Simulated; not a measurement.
This script for a ladder of basis sets of H4SSeSi, SMILES S[SiH2][SeH] with the program through its Python package holds a mistake.

Input file `h4ssesi.xyz`:
```text
7

S    -2.05110    0.06550   -0.44970
Si   -0.11000    0.35620    0.29360
Se    1.04130   -1.56360   -0.04190
H    -1.55410   -0.13660   -1.76570
H     0.55590    1.45600   -0.43550
H    -0.16100    0.68100    1.73030
H     2.34030   -0.92650    0.62310
```

Script `basis.py`:
```python
# -*- coding: utf-8 -*-
'''How the energy of H4SSeSi converges with the basis.'''

import dft as az

h4ssesi = az.Crystal.molecule_from_extxyz('h4ssesi.xyz')

base = (
    h4ssesi.calculation()
    .functional('PBE0', dispersion='d3bj')
    .hubbard('S', 'p', u_eff=4.0)
)

energies = {}
for basis in ['cc-pVDZ', 'cc-pVTZ']:
    r = base.basis(gaussian=basis).run(threads=1, pin='off').report
    size = r['n_frozen'] + r['n_occupied'][0] + r['n_virtual'][0]
    energies[basis] = (r['reference_energy_ev'] / 27.211386246, r['free_energy_ev'] / 27.211386246)
    print(f'{basis:14s} {size:4d} orbitals  reference {energies[basis][0]:14.6f} Ha  total {energies[basis][1]:14.6f} Ha')

last = energies['cc-pVTZ'][1]
for basis, (_, total) in energies.items():
    print(f'{basis:14s} lies {27.211386 * (total - last):9.4f} eV above cc-pVTZ')
```

```console
$ python basis.py
Traceback (most recent call last):
  File "basis.py", line 16, in <module>
    r = base.basis(gaussian=basis).run(threads=1, pin='off').report
        ~~~~~~~~~~~~~~~~~~~~~~~~~~~~~~^^^^^^^^^^^^^^^^^^^^^^
  ...
dft.RefusalError: invalid value for `basis.gaussian`: such a run doesn't read hamiltonian.hubbard; remove what it names
$ echo $?
1
```
(Library frames cut from the traceback.)

Why does it end like this?

The fault: a Hubbard U isn't read in a Gaussian basis. The correction:

```diff
--- before
+++ after
@@ -7,7 +7,3 @@
 
-base = (
-    h4ssesi.calculation()
-    .functional('PBE0', dispersion='d3bj')
-    .hubbard('S', 'p', u_eff=4.0)
-)
+base = h4ssesi.calculation().functional('PBE0', dispersion='d3bj')
```

The mended script runs so:

Running `python basis.py` prints:
```text
cc-pVDZ          83 orbitals  reference   -3091.106486 Ha  total   -3091.112906 Ha
cc-pVTZ         167 orbitals  reference   -3091.213174 Ha  total   -3091.219593 Ha
cc-pVDZ        lies    2.9031 eV above cc-pVTZ
cc-pVTZ        lies    0.0000 eV above cc-pVTZ
```

The drop along the ladder measures the basis error, and is no property of the molecule. The geometry is a force-field or estimated start, not a minimum of this method, and the last set is no limit. Much of the fall in a total is atomic energy, which cancels in bond and reaction energies. Total less reference energy is the dispersion correction. For Al to Cl the sets with a tight d function, cc-pV(X+d)Z, are usual. Run time: 8.9 s on 1 thread of Arm Neoverse V2 (shared host), peak memory 0.4 GiB.
